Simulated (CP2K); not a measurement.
# Si2NH4F (SMILES F[SiH]1N[SiH2]1) at GFN2-xTB, part 2 of 2

CP2K 2026.2.

### Step 3. The doublet anion at the same level

Input file gas.inp:

```
&GLOBAL
    PROJECT_NAME gas
    RUN_TYPE ENERGY_FORCE
    PRINT_LEVEL MEDIUM
&END

&FORCE_EVAL
    METHOD QUICKSTEP
    &DFT
        CHARGE -1
        MULTIPLICITY 2
        UNRESTRICTED_KOHN_SHAM T
        &QS
            METHOD XTB
            EPS_DEFAULT 1.0E-10
            &XTB
                GFN_TYPE TBLITE
                &TBLITE
                    METHOD GFN2
                &END
                CHECK_ATOMIC_CHARGES F
            &END
        &END
        # no periodic images
        &POISSON
            PERIODIC NONE
            POISSON_SOLVER ANALYTIC
        &END
        &SCF
            SCF_GUESS ATOMIC
            EPS_SCF 1.0E-07
            MAX_SCF 150
            ADDED_MOS 8
            &DIAGONALIZATION
                ALGORITHM STANDARD
            &END
            &MIXING
                METHOD DIRECT_P_MIXING
                ALPHA 0.4
            &END
        &END
        # extra output
        &PRINT
            &MOMENTS
                PERIODIC F
                REFERENCE COM
                MAX_MOMENT 1
            &END
            &MO ON
                ENERGIES T
                OCCUPATION_NUMBERS T
                NDIGITS 6
                &EACH
                    QS_SCF 0
                &END
                ADD_LAST NUMERIC
            &END
            &HIRSHFELD OFF
            &END
        &END
    &END
    &SUBSYS
        &CELL
            ABC [angstrom] 10.5 12.2 11
            PERIODIC NONE
        &END
        &COORD
            F     -1.376900     1.955970    -0.273610
            Si    -0.189090     0.933920    -0.697110
            N      0.597910     0.176850     0.662710
            Si    -0.218600    -1.219780     0.013590
            H      0.639480     1.805750    -1.508740
            H      1.149620     0.420620     1.471400
            H      0.674490    -2.257510    -0.502650
            H     -1.276900    -1.815820     0.834410
        &END
        &TOPOLOGY
            &CENTER_COORDINATES
            &END
        &END
    &END
    &PRINT
        &FORCES ON
        &END
    &END
&END
```

Command:

```console
OMP_NUM_THREADS=1 cp2k.psmp -i gas.inp -o gas.out
```

What it wrote:

```text
CP2K| version string:                                       CP2K version 2026.2
 CP2K| Input file name                                                   gas.inp

 GLOBAL| Basis set file name                                           BASIS_SET
 GLOBAL| Potential file name                                           POTENTIAL
 GLOBAL| Coordinate file name                                      __STD_INPUT__
 GLOBAL| Method name                                                        CP2K
 GLOBAL| Project name                                                        gas
 GLOBAL| Run type                                                   ENERGY_FORCE
 GLOBAL| FFT library                                                       FFTW3
 GLOBAL| Diagonalization library                                       ScaLAPACK
 GLOBAL| Global print level                                               MEDIUM
 GLOBAL| Total number of message passing processes                             1
 GLOBAL| Number of threads for this process                                    1
 GLOBAL| CPU model name                                                  UNKNOWN

 CELL| Volume [angstrom^3]:                                          1409.100000
 CELL| Vector a [angstrom]:      10.500     0.000     0.000   |a| =    10.500000
 CELL| Vector b [angstrom]:       0.000    12.200     0.000   |b| =    12.200000
 CELL| Vector c [angstrom]:       0.000     0.000    11.000   |c| =    11.000000
 CELL| Angle (b,c), alpha [degree]:                                    90.000000
 CELL| Angle (a,c), beta  [degree]:                                    90.000000
 CELL| Angle (a,b), gamma [degree]:                                    90.000000
 CELL| Numerically orthorhombic:                                             YES
 CELL| Periodicity                                                          NONE

 GENERATE|  Preliminary Number of Bonds generated:                             0
 GENERATE|  Achieved consistency in connectivity generation.

                  #####   #####        #     #   #     #       #
                 #     # #     #      #    ##### #     #   # #####  ####
                 #     # #           #       #   ###   #       #   #    #
                 #     #  #####     #        #   #  #  #   #   #   ######
                 #   # #       #   #         #   #   # #   #   #   #
                 #    #  #     #  #          #   #  #  # # #   #    #   #
                  #### #  #####  #           #   ###   ##  #   #     ###

                                   GFN2-xTB
                                 Version 0.0

 xTB| Parameter file                                             xTB1_parameters
 xTB| Basis expansion STO-NG                                                   6
 xTB| Basis expansion STO-NG for Hydrogen                                      4
 xTB| Repulsive pair potential accuracy                               0.1000E-09
 xTB| Repulsive enhancement factor                                      0.000000
 xTB| Halogen interaction potential                                            T
 xTB| Halogen interaction potential cutoff radius                         20.000
 xTB| Nonbonded interactions                                                   F
 xTB| vdW potential type:                                              DFTD3(BJ)
 xTB| D3 Dispersion: Parameter                                         dftd3.dat
 xTB| Huckel constants ks kp kd                        1.850     2.250     2.000
 xTB| Huckel constants ksp k2sh                                  2.080     2.850
 xTB| Mataga-Nishimoto exponent                                            2.000
 xTB| Repulsion potential exponent                                         1.500
 xTB| Coordination number scaling kcn(s) kcn(p) kc     0.006    -0.003    -0.005
 xTB| Electronegativity scaling                                           -0.007
 xTB| Halogen potential scaling kxr kx2                          1.300     0.440
 xTB| SCC mixer:                                                       AUTO
 xTB| tblite accuracy:                                                 1.000E+00
 xTB| tblite SCC mixer damping:                                            0.400
 xTB| tblite SCC mixer iterations:                                           250
 xTB| tblite SCC mixer memory:                                               250
 xTB| tblite SCC mixer solver:                                         GVD
 xTB| tblite SCC mixer omega0:                                         1.000E-02
 xTB| tblite SCC mixer min weight:                                     1.000E+00
 xTB| tblite SCC mixer max weight:                                     1.000E+05
 xTB| tblite SCC mixer weight factor:                                  1.000E-02

 ATOMIC KIND INFORMATION

  1. Atomic kind: F                                     Number of atoms:       1

     Orbital Basis Set                                                 F _STO-4G

       Number of orbital shell sets:                                           2
       Number of orbital shells:                                               2
       Number of primitive Cartesian functions:                                8
       Number of Cartesian basis functions:                                    4
       Number of spherical basis functions:                                    4
       Norm type:                                                              3

     AE Potential information for                                       Fluorine
       Gaussian exponent of the core charge distribution:               3.858025
       Electronic configuration (s p d ...):                       2   5   0   0

[... 124 lines left out ...]
  Step     Update method      Time    Convergence         Total energy    Change
[... 23 lines left out ...]
  *** SCF run converged in    21 steps ***

  Core Hamiltonian energy:                                    -13.54820912696707
  Repulsive potential energy:                                   0.09464017471583
  Electrostatic energy:                                         0.15082769667960
  Self-consistent dispersion energy:                           -0.00629638031848
  Non-self consistent dispersion energy:                        0.00000214518288
  Correction for halogen bonding:                               0.00000000000000
  Electronic entropic energy:                                  -0.00001552597792
  Fermi energy:                                                -0.01196356450400

  Total energy:                                               -13.31281502336979
  Total energy (extrapolated to T->0):                        -13.31280726038083

 MULLIKEN POPULATION ANALYSIS

 # Atom  Element  Kind  Atomic population (alpha,beta)   Net charge  Spin moment
      1   F          1           3.695072     3.696627    -0.391699    -0.001555
      2   Si         2           2.042206     1.622208     0.335586     0.419997
      4   Si         2           2.196679     1.575945     0.227376     0.620734
[... 4 lines of this table left out ...]
      8   H          4           0.604170     0.611278    -0.215448    -0.007108
 # Total charge and spin        12.998962    12.001038    -1.000000

 TB_DIPOLE| Dipole type                                             non-periodic
 TB_DIPOLE| Ref. Point [Bohr]       9.56735479      12.41534863      10.12839025
 TB_DIPOLE| Moment [a.u.]          -0.34846515       0.09851486      -0.63801086
 TB_DIPOLE| Moment [Debye]         -0.88570999       0.25039978      -1.62166169
 TB_DIPOLE| Derivative [a.u.]       0.00000000       0.00000000       0.00000000

 MO| ALPHA EIGENVALUES AND OCCUPATION NUMBERS
 MO|
 MO|  Index      Eigenvalue [a.u.]        Eigenvalue [eV]             Occupation
 MO|      1              -0.612962             -16.679553               1.000000
 MO|      2              -0.493872             -13.438948               1.000000
 MO|      3              -0.394069             -10.723170               1.000000
[... 26 lines of this table left out ...]
 MO|     30               1.496376              40.718461               0.000000
 MO| Sum:                                                              12.998962
 MO| E(Fermi):           -0.011964 a.u.         -0.325545 eV

 MO| BETA EIGENVALUES AND OCCUPATION NUMBERS
 MO|
 MO|  Index      Eigenvalue [a.u.]        Eigenvalue [eV]             Occupation
 MO|      1              -0.610166             -16.603452               1.000000
 MO|      2              -0.485342             -13.206817               1.000000
 MO|      3              -0.388267             -10.565290               1.000000
[... 16 lines of this table left out ...]
 MO|     20               0.189395               5.153687               0.000000
 MO| Sum:                                                              12.001038
 MO| E(Fermi):           -0.011964 a.u.         -0.325545 eV

 ENERGY| Total FORCE_EVAL ( QS ) energy [hartree]            -13.312815023369792

 FORCES| Atomic forces [hartree/bohr]
 FORCES|   Atom     x               y               z               |f|
 FORCES|      1 -1.19730498E-02  1.89156725E-02  1.33911212E-02   2.60859869E-02
 FORCES|      2  1.87670616E-03 -2.24888943E-02 -2.70926359E-02   3.52602228E-02
 FORCES|      3 -1.99219286E-03  2.22800676E-03 -4.58729766E-03   5.47504762E-03
[... 5 lines of this table left out ...]
 FORCES| Sum    -8.84708973E-17 -2.08166817E-17 -6.93889390E-18
 FORCES| Total atomic force                                       9.11514243E-17

 MEMORY| Estimated peak process memory [MiB]                                 140

 -------------------------------------------------------------------------------
 ----                             MULTIGRID INFO                            ----
 -------------------------------------------------------------------------------
 total grid count     :           930              cutoff [a.u.]            1.00

 -------------------------------------------------------------------------------
 -                                                                             -
 -                                T I M I N G                                  -
 -                                                                             -
 -------------------------------------------------------------------------------
 SUBROUTINE                       CALLS  ASD         SELF TIME        TOTAL TIME
                                MAXIMUM       AVERAGE  MAXIMUM  AVERAGE  MAXIMUM
 CP2K                                 1  1.0    0.004    0.004    0.106    0.106
 qs_forces                            1  2.0    0.000    0.000    0.096    0.096
 qs_energies                          1  3.0    0.000    0.000    0.092    0.092
 scf_env_do_scf                       1  4.0    0.000    0.000    0.085    0.085
 scf_env_do_scf_inner_loop           21  5.0    0.009    0.009    0.085    0.085
 qs_scf_new_mos                      21  6.0    0.000    0.000    0.058    0.058
 cp_dbcsr_plus_fm_fm_t               46  7.9    0.000    0.000    0.033    0.033
 calculate_dm_sparse                 44  7.0    0.000    0.000    0.032    0.032
 dbcsr_multiply_generic              46  8.9    0.001    0.001    0.025    0.025
 rebuild_ks_matrix                   22  6.9    0.000    0.000    0.014    0.014
 build_tblite_ks_matrix              22  7.9    0.012    0.012    0.014    0.014
 qs_ks_update_qs_env                 21  6.0    0.000    0.000    0.013    0.013
 make_m2s                            92  9.9    0.001    0.001    0.013    0.013
 copy_dbcsr_to_fm                    84  7.5    0.001    0.001    0.012    0.012
 dbcsr_complete_redistribute        175  9.2    0.006    0.006    0.010    0.010
 -------------------------------------------------------------------------------

 -------------------------------------------------------------------------------
```

Wall time 0.46 s (1 thread of Arm Neoverse N1, shared host); peak memory 0.14 GiB.

### Step 4. Summary of results

What follows sums up all 2 parts.

At GFN2-xTB:

| quantity | value |
| --- | --- |
| singlet Si2NH4F: total energy | -13.18861 Eh |
| singlet Si2NH4F: dipole moment (from atomic charges alone) | 2.40 D |
| singlet Si2NH4F: HOMO energy | -9.25 eV |
| singlet Si2NH4F: LUMO energy | -6.28 eV |
| singlet Si2NH4F: HOMO–LUMO gap | 2.97 eV |
| singlet Si2NH4F: largest force on an atom | 0.027 eV/Å |
| doublet anion: total energy | -13.31282 Eh |
| doublet anion: HOMO energy (highest over α and β) | -0.50 eV |
| doublet anion: LUMO energy (lowest over α and β) | -0.15 eV |
| doublet anion: largest force on an atom | 1.813 eV/Å |
| vertical electron affinity (to the doublet anion) | 3.380 eV |

What this shows: At fixed nuclei the extra electron is bound by 3.38 eV (326 kJ/mol). A minimal valence basis can't be trusted even for the sign of an electron affinity. No empirical shift is applied, and without it xTB methods put this difference several eV too high. The dipole (singlet Si2NH4F) comes from point charges on the atoms alone, without atomic dipoles, so it is partial.
